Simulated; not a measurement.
CH3BO, SMILES B1CO1, the interaction energy of a dimer with the counterpoise correction

Program: an electronic-structure code, Python API.

Typed at the interpreter:
```pycon
>>> import dft as az
>>> FIRST = [
...     ('B', (-0.6535, -0.3693, -0.5656)),
...     ('C', (0.5117, 0.2123, 0.2563)),
...     ('O', (-0.5602, 1.0568, -0.0313)),
...     ('H', (-1.2686, -1.3037, -0.6457)),
...     ('H', (1.4278, 0.4668, -0.3391)),
...     ('H', (0.5429, -0.0627, 1.3253)),
... ]
>>> SECOND = [
...     ('B', (4.1239, 1.5911, 2.4847)),
...     ('C', (2.8796, 1.6675, 1.5806)),
...     ('O', (3.6774, 0.5277, 1.4858)),
...     ('H', (4.439, 1.8177, 3.5369)),
...     ('H', (2.9858, 2.3388, 0.6881)),
...     ('H', (1.9097, 1.4514, 2.0621)),
... ]
>>> def energy(atoms, ghosts=()):
...     molecule = az.Crystal.molecule()
...     for symbol, xyz in atoms:
...         molecule = molecule.atom(symbol, xyz)
...     calc = (
...         molecule.calculation()
...         .basis(gaussian='def2-SVP')  # atom-centred Gaussian functions
...         .correlation('mp2')  # correlation on top of the mean field
...         .scf(lower_state_search='off')
...     )
...     deck = calc.input()
...     if ghosts:
...         deck = deck.set(az.key.basis.gaussian.ghost_atoms, [{'symbol': s, 'position_ang': list(xyz)} for s, xyz in ghosts])
...     return az.Session.from_dict(deck).plan().execute().report['free_energy_ev']
...
>>> # ghost atoms carry the functions of the partner
>>> both = energy(FIRST + SECOND)

>>> alone = energy(FIRST) + energy(SECOND)
>>> ghosted = energy(FIRST, SECOND) + energy(SECOND, FIRST)
>>> print(f'dimer {both:.6f} eV')
dimer -7585.710754 eV
>>> print(f'interaction, uncorrected   {96.485332 * (both - alone):8.3f} kJ/mol')
interaction, uncorrected      2.866 kJ/mol
>>> print(f'interaction, counterpoise  {96.485332 * (both - ghosted):8.3f} kJ/mol')
interaction, counterpoise     8.376 kJ/mol
>>> print(f'basis-set superposition    {96.485332 * (alone - ghosted):8.3f} kJ/mol')
basis-set superposition       5.510 kJ/mol
```

Uncorrected it is 2.866 kJ/mol, with the counterpoise correction 8.376 kJ/mol; the difference, 5.51 kJ/mol, is the superposition error. In this basis both values are repulsive.

Caveats:
- These settings explore the input space; basis and method may be short of convergence.
- The dimer is a generated trial pose of unrelaxed monomers, not a minimum, so the figure is no binding energy, and the basis set is small.
- It ran for 3.9 s on 1 thread of Arm Neoverse V1, on a shared host, peak memory 0.23 GiB.

(Lines on the test bed's own set-up are left out of the output.)
